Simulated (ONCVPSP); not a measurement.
# How the radius of the s waves shapes an ONCV potential for Fr

One potential is built and tested. Then the radius of the s waves is changed, to learn what it costs or gains.

Method: ONCVPSP 4.0.1, PBE, scalar-relativistic.

2 further runs of the same task are left out: 2 that didn't finish.

## Step 1: The design

The settings as typed:

```json
{
  "element": "francium (Fr, Z = 87)",
  "type": "optimised norm-conserving Vanderbilt (ONCV)",
  "frozen core": "[Xe] 4f14 5d10",
  "valence charge": "9",
  "reference configuration": "6s2 6p6 7s1",
  "partial waves": "6s+7s: rc 3.15 bohr, ncon 4, nbas 8, qcut 2.9 1/bohr, 2 projectors; 6p: rc 2.50 bohr, ncon 3, nbas 6, qcut 3.9 1/bohr, 2 projectors, debl 1.2 Ha; d scattering state at 0.07 Ha: rc 2.60 bohr, ncon 5, nbas 8, qcut 3.6 1/bohr, 2 projectors, debl 3.7 Ha",
  "local potential": "polynomial inside 1.75 bohr (lpopt 2, dvloc0 0 Ha)",
  "core correction": "not asked for"
}
```

## Step 2: Generation of the first potential

Input file Fr.dat:

```
# ATOM AND REFERENCE CONFIGURATION
# atsym  z   nc   nv     iexc    psfile
  Fr 87.00   13    3        4      upf
#
#   n    l    f
    1    0    2.00
    2    0    2.00
    2    1    6.00
    3    0    2.00
    3    1    6.00
    3    2   10.00
    4    0    2.00
    4    1    6.00
    4    2   10.00
    4    3   14.00
    5    0    2.00
    5    1    6.00
    5    2   10.00
    6    0    2.00
    6    1    6.00
    7    0    1.00
#
# PSEUDOPOTENTIAL AND OPTIMIZATION
# lmax
    2
#
#   l,   rc,      ep,       ncon, nbas, qcut
    0    3.15    0.00    4    8    2.90
    1    2.50    0.00    3    6    3.90
    2    2.60    0.07    5    8    3.60
#
# LOCAL POTENTIAL
# lloc, lpopt,  rc(5),   dvloc0
    4    2    1.75    0.00
#
# VANDERBILT-KLEINMAN-BYLANDER PROJECTORs
# l, nproj, debl
    0    2    3.40
    1    2    1.20
    2    2    3.70
#
# MODEL CORE CHARGE
# icmod, fcfact, rcfact
    0    0.00    0.00
#
# LOG DERIVATIVE ANALYSIS
# epsh1, epsh2, depsh
   -3.00    5.00    0.02
#
# OUTPUT GRID
# rlmax, drl
    6.00    0.01
#
# TEST CONFIGURATIONS
# ncnf
    4
# nvcnf
#   n    l    f
    3
    6    0    2.00
    6    1    6.00
    7    0    0.00
#
    3
    6    0    2.00
    6    1    6.00
    7    0    0.50
#
    4
    6    0    2.00
    6    1    6.00
    7    0    0.00
    7    1    1.00
#
    3
    6    0    2.00
    6    1    5.00
    7    0    1.00
#
```

On the command line:

```bash
$ oncvpsp.x < Fr.dat > Fr.out
```

Output in Fr.out (without the consistency checks and plot data):

```text
ONCVPSP  (Optimized Norm-Conservinng Vanderbilt PSeudopotential)
scalar-relativistic version 4.0.1

#   n    l    f        energy (Ha)
    1    0    2.00    -3.7271287E+03
    2    0    2.00    -6.8182246E+02
    2    1    6.00    -5.7606115E+02
    3    0    2.00    -1.6818515E+02
    3    1    6.00    -1.3839293E+02
    3    2   10.00    -1.1038571E+02
    4    0    2.00    -4.0691539E+01
    4    1    6.00    -3.0945180E+01
    4    2   10.00    -2.0409460E+01
    4    3   14.00    -8.9731875E+00
    5    0    2.00    -8.1504675E+00
    5    1    6.00    -5.2751474E+00
    5    2   10.00    -2.1175010E+00
    6    0    2.00    -1.0457281E+00
    6    1    6.00    -4.4863360E-01
    7    0    1.00    -7.9727382E-02

Reference configufation results
  iterations    25
  all-electron total energy (Ha)   -2.42585996D+04

Begin loop to  construct optimized pseudo wave functions
and semi-local pseudopoentials for all angular momenta

Calculating optimized projector #   1

 for l=   0

    Fraction of norm inside rc  0.977729
    Optimizing pswf for qcut=   2.90 a_B^-1,  ecut=   4.20 Ha
    Residual kinetic energy error=  5.89D-05 Ha

    Energy error per electron        Cutoff
         Ha          eV             Ha
         0.01000     0.27211        1.46
         0.00100     0.02721        2.19
         0.00010     0.00272        3.46
         0.00001     0.00027       15.84

Calculating optimized projector #   2

 for l=   0

    Fraction of norm inside rc  0.081687
    Optimizing pswf for qcut=   2.90 a_B^-1,  ecut=   4.20 Ha
    Residual kinetic energy error=  1.30D-04 Ha

    Energy error per electron        Cutoff
         Ha          eV             Ha
         0.01000     0.27211        1.14
         0.00100     0.02721        1.83
         0.00010     0.00272        4.45
         0.00001     0.00027       19.35

   Wellstate for l =  1  n =  8
     eigenvalue =   0.7514
     asymptotic potential =   1.2514
     half-point radius =  6.5021

Calculating optimized projector #   1

 for l=   1

    Fraction of norm inside rc  0.673914
    Optimizing pswf for qcut=   3.91 a_B^-1,  ecut=   7.63 Ha
    Residual kinetic energy error=  1.17D-04 Ha

    Energy error per electron        Cutoff
         Ha          eV             Ha
         0.01000     0.27211        2.39
         0.00100     0.02721        5.63
         0.00010     0.00272        7.94
         0.00001     0.00027       24.50

Calculating optimized projector #   2

 for l=   1

    Fraction of norm inside rc  0.092823
    Optimizing pswf for qcut=   3.91 a_B^-1,  ecut=   7.63 Ha
    Residual kinetic energy error=  2.87D-04 Ha

    Energy error per electron        Cutoff
         Ha          eV             Ha
         0.01000     0.27211        2.68
         0.00100     0.02721        6.39
         0.00010     0.00272       10.45
         0.00001     0.00027       21.64

   Wellstate for l =  2  n =  6
     eigenvalue =   0.0700
     asymptotic potential =   0.5700
     half-point radius =  6.2621

   Wellstate for l =  2  n =  9
     eigenvalue =   3.7700
     asymptotic potential =   4.2700
     half-point radius =  4.5372

Calculating optimized projector #   1

 for l=   2

    Fraction of norm inside rc  0.234297
    Optimizing pswf for qcut=   3.61 a_B^-1,  ecut=   6.50 Ha
    Residual kinetic energy error=  1.40D-04 Ha

    Energy error per electron        Cutoff
         Ha          eV             Ha
         0.01000     0.27211        1.96
         0.00100     0.02721        2.89
         0.00010     0.00272       14.18
         0.00001     0.00027       31.28

Calculating optimized projector #   2

 for l=   2

    Fraction of norm inside rc  0.153707
    Optimizing pswf for qcut=   3.61 a_B^-1,  ecut=   6.50 Ha
    Residual kinetic energy error=  1.87D-02 Ha

    Energy error per electron        Cutoff
         Ha          eV             Ha
         0.01000     0.27211        8.14
         0.00100     0.02721       35.01
         0.00010     0.00272       43.33
         0.00001     0.00027       48.11

Construct Vanderbilt / Kleinmman-Bylander projectors

B matrix Hermiticity error, ll=   0
   1   2    5.2479E-05

  Orthonormal projector coefficients  2.6645E+00  6.8218E-01

B matrix Hermiticity error, ll=   1
   1   2   -8.3180E-05

  Orthonormal projector coefficients  3.0630E+00  6.5955E-01

B matrix Hermiticity error, ll=   2
   1   2    1.4649E-04

  Orthonormal projector coefficients  3.0014E+00  6.4707E-01

Pseudoatom total energy  -19.459344

Diagnostic tests using Vanderbilt-Kleinman-Bylander pseudopotentials
  1 or more projectors used as specified by nproj input data

   l    rcore       rmatch      e in        delta e   norm test  slope test

   0   3.1505775   3.2462358  -1.0457281   0.0000003   1.0000969   1.0000902
   0   3.1505775   3.2462358  -0.0797274   0.0000002   1.0000118   1.0000098

   1   2.5099605   2.5861684  -0.4486336   0.0000198   1.0000657   1.0001332
   1   2.5099605   2.5861684   0.7513664  -0.0000014   1.0002124   1.0002124

   2   2.6016854   2.6806782   0.0700000   0.0000025   1.0000485   1.0000485
   2   2.6016854   2.6806782   3.7700000   0.0000743   1.0002218   1.0002218

 Testing for bound ghosts
   n   l    E NL Schr. Eq   E Basis Diag.   E Cutoff

   1   0       -1.045728       -1.045725     26.73
   2   0       -0.079727       -0.068435     26.73

   2   1       -0.448614       -0.448513     24.52

   3   2       -0.008101        0.029569     50.60

 Testing for highly-localized positive-energy ghosts
       l    <radius>/rc     E Basis Diag.   E Cutoff

       0        0.974841        1.611751     26.73  WARNING - GHOST(+)

Test configuration 0

   n   l     f        eae           eps        diff
   1   0  2.0000-3727.12866020
   2   0  2.0000 -681.82246251
   2   1  6.0000 -576.06114820
   3   0  2.0000 -168.18515106
   3   1  6.0000 -138.39292918
   3   2 10.0000 -110.38571366
   4   0  2.0000  -40.69153879
   4   1  6.0000  -30.94518012
   4   2 10.0000  -20.40946043
   4   3 14.0000   -8.97318746
   5   0  2.0000   -8.15046751
   5   1  6.0000   -5.27514736
   5   2 10.0000   -2.11750101
   6   0  2.0000   -1.04572810   -1.04572775    3.47D-07
   6   1  6.0000   -0.44863360   -0.44861382    1.98D-05
   7   0  1.0000   -0.07972738   -0.07972715    2.36D-07

    Total energies and differences
      AE_ref= -2.42585996D+04  AE_tst= -2.42585996D+04  dif=  0.00D+00
      PS_ref= -1.94593444D+01  PS_tst= -1.94593444D+01  dif= -7.11D-15
      PSP excitation error=  7.11D-15

Test configuration 1

   n   l     f        eae           eps        diff
   1   0  2.0000-3727.32409134
   2   0  2.0000 -682.01783622
   2   1  6.0000 -576.25650501
   3   0  2.0000 -168.38054762
   3   1  6.0000 -138.58832229
   3   2 10.0000 -110.58110836
   4   0  2.0000  -40.88690573
   4   1  6.0000  -31.14053488
   4   2 10.0000  -20.60480503
   4   3 14.0000   -9.16852902
   5   0  2.0000   -8.34564629
   5   1  6.0000   -5.47022407
   5   2 10.0000   -2.31235274
   6   0  2.0000   -1.23991364   -1.24047327   -5.60D-04
   6   1  6.0000   -0.63997185   -0.63991934    5.25D-05

    Total energies and differences
      AE_ref= -2.42585996D+04  AE_tst= -2.42584513D+04  dif=  1.48D-01
      PS_ref= -1.94593444D+01  PS_tst= -1.93110478D+01  dif=  1.48D-01
      PSP excitation error= -7.31D-06

Test configuration 2

   n   l     f        eae           eps        diff
   1   0  2.0000-3727.22023978
   2   0  2.0000 -681.91402233
   2   1  6.0000 -576.15270152
   3   0  2.0000 -168.27672063
   3   1  6.0000 -138.48449747
   3   2 10.0000 -110.47728251
   4   0  2.0000  -40.78309841
   4   1  6.0000  -31.03673531
   4   2 10.0000  -20.50101194
   4   3 14.0000   -9.06473795
   5   0  2.0000   -8.24195977
   5   1  6.0000   -5.36660207
   5   2 10.0000   -2.20887286
   6   0  2.0000   -1.13689705   -1.13710262   -2.06D-04
   6   1  6.0000   -0.53878084   -0.53874587    3.50D-05
   7   0  0.5000   -0.14720391   -0.14720066    3.25D-06

    Total energies and differences
      AE_ref= -2.42585996D+04  AE_tst= -2.42585432D+04  dif=  5.64D-02
      PS_ref= -1.94593444D+01  PS_tst= -1.94029761D+01  dif=  5.64D-02
      PSP excitation error= -3.56D-06

Test configuration 3

   n   l     f        eae           eps        diff
   1   0  2.0000-3727.18342859
   2   0  2.0000 -681.87724762
   2   1  6.0000 -576.11591103
   3   0  2.0000 -168.24000207
   3   1  6.0000 -138.44777689
   3   2 10.0000 -110.44056201
   4   0  2.0000  -40.74639883
   4   1  6.0000  -31.00003314
   4   2 10.0000  -20.46430839
   4   3 14.0000   -9.02803675
   5   0  2.0000   -8.20525668
   5   1  6.0000   -5.32986885
   5   2 10.0000   -2.17209042
   6   0  2.0000   -1.10025490   -1.10072076   -4.66D-04
   6   1  6.0000   -0.50129179   -0.50123717    5.46D-05
   7   1  1.0000   -0.04676825   -0.04676860   -3.47D-07

    Total energies and differences
      AE_ref= -2.42585996D+04  AE_tst= -2.42585406D+04  dif=  5.90D-02
      PS_ref= -1.94593444D+01  PS_tst= -1.94003093D+01  dif=  5.90D-02
      PSP excitation error=  8.44D-06

Test configuration 4

   n   l     f        eae           eps        diff
   1   0  2.0000-3727.49041775
   2   0  2.0000 -682.18252197
   2   1  6.0000 -576.42135094
   3   0  2.0000 -168.54429080
   3   1  6.0000 -138.75207274
   3   2 10.0000 -110.74485812
   4   0  2.0000  -41.04993764
   4   1  6.0000  -31.30348737
   4   2 10.0000  -20.76766725
   4   3 14.0000   -9.33129964
   5   0  2.0000   -8.50651847
   5   1  6.0000   -5.63060995
   5   2 10.0000   -2.47087189
   6   0  2.0000   -1.37704503   -1.37978007   -2.74D-03
   6   1  5.0000   -0.75579849   -0.75632988   -5.31D-04
   7   0  1.0000   -0.27425535   -0.27425347    1.88D-06

    Total energies and differences
      AE_ref= -2.42585996D+04  AE_tst= -2.42580015D+04  dif=  5.98D-01
      PS_ref= -1.94593444D+01  PS_tst= -1.88605637D+01  dif=  5.99D-01
      PSP excitation error= -6.27D-04
```

Run time: 7 s. Hardware: 1 thread of Intel Xeon Platinum 8488C, shared host.

Partial waves on a coarse radial grid (AE all-electron, PS pseudo):

```tsv
r (bohr)	6s AE	6s PS
0.158	-0.1068	0.1355
0.315	0.2743	0.2653
0.473	-0.2866	0.3868
0.630	-0.4791	0.4947
0.788	-0.2292	0.5877
0.945	0.1635	0.6622
1.102	0.5088	0.7171
1.260	0.7431	0.7515
1.418	0.8654	0.7651
1.575	0.9006	0.7592
1.732	0.8770	0.7362
1.890	0.8166	0.6989
2.047	0.7375	0.6508
2.205	0.6504	0.5943
2.362	0.5642	0.5328
2.520	0.4825	0.4680
2.678	0.4081	0.4031
2.835	0.3427	0.3416
2.992	0.2858	0.2857
3.150	0.2368	0.2367
3.308	0.1952	0.1952
3.465	0.1606	0.1606
3.622	0.1317	0.1317
3.780	0.1075	0.1075
3.938	0.0876	0.0876
4.095	0.0713	0.0713
```

## Step 3: Transferability, from the output's test configurations

The tests as a table, with energies relative to 6s2 6p6 7s1.

| valence configuration | charge | ΔE all-electron (eV) | error AE − PS (meV) |
| --- | --- | --- | --- |
| 6s2 6p6 7s0 | +1 | 4.035 | -0.2 |
| 6s2 6p6 7s0.5 | +0.5 | 1.534 | -0.1 |
| 6s2 6p6 7s0 7p1 | 0 | 1.607 | +0.2 |
| 6s2 6p5 7s1 | +1 | 16.277 | -17 |

## Step 4: Logarithmic derivatives

Taken from the files of the generation run. The phase is arctan(r·R′/R) of the radial function R, unwrapped, with energies in Ha. A pole is an energy at which the radial function vanishes at the test radius. The pseudo phase is shifted by a multiple of π to meet the all-electron one at the reference energy. Levels narrower than the energy grid can be missing from the poles. The last column is the largest difference on the grid between −0.5 and +0.5 Ha.

| channel | radius (bohr) | reference (Ha) | poles AE | poles PS | window around the reference with phases within 0.05 rad (Ha) | largest difference near zero (rad) |
| --- | --- | --- | --- | --- | --- | --- |
| s | 3.19 | -0.08 | -0.98, 1.57 | -0.98, 1.32, 2.25 | below 1.3 | 0.005 |
| p | 2.54 | -0.45 | 0.27, 4.91 | 0.27, 3.94 | below 1.9 | 0.000 |
| d | 2.63 | 0.07 | -2.10, 1.50 | 1.46 | -2.0 to 3.1 | 0.006 |

Phases (rad) along the scan:

```tsv
E (Ha)	d AE	d PS	p AE	p PS
-2.98	1.374	-1.762	1.346	1.346
-2.54	1.346	-1.782	1.313	1.313
-2.10	-1.614	-1.810	1.261	1.261
-1.66	-1.834	-1.850	1.164	1.163
-1.22	-1.907	-1.917	0.907	0.906
-0.78	-2.040	-2.049	-0.257	-0.257
-0.34	-2.415	-2.421	-1.278	-1.278
0.10	-3.663	-3.663	-1.519	-1.519
0.54	-4.382	-4.386	-1.639	-1.639
0.98	-4.592	-4.598	-1.747	-1.747
1.42	-4.697	-4.705	-1.914	-1.916
1.86	-4.776	-4.787	-2.419	-2.448
2.30	-4.865	-4.880	-3.869	-3.947
2.74	-5.026	-5.051	-4.375	-4.418
3.18	-5.648	-5.706	-4.528	-4.568
3.62	-7.243	-7.245	-4.603	-4.654
4.06	-7.599	-7.602	-4.650	-4.740
4.50	-7.712	-7.722	-4.685	-5.006
4.94	-7.770	-7.792	-4.714	-7.554
```

## Step 5: Convergence and ghost test

From the same output: the cutoffs (Ha) at which the residual kinetic energy of the hardest occupied pseudo-wave falls to 1 and 0.1 mHa per electron are 5.6 Ha and 7.9 Ha.

The program's own ghost test: no bound ghost flagged; GHOST(+) flagged for s at 43.9 eV.

Cutoff (Ha) at which the first wave of each channel reaches a given error (Ha per electron):

```tsv
error	s	p	d
1.0e-02	1.5	2.4	2.0
3.2e-03	1.8	3.6	2.4
1.0e-03	2.2	5.6	2.9
3.2e-04	2.7	6.8	3.7
1.0e-04	3.5	7.9	14.2
3.2e-05	7.9	16.8	27.9
1.0e-05	15.8	24.5	31.3
```

(Part 1 of 2 ends here.)
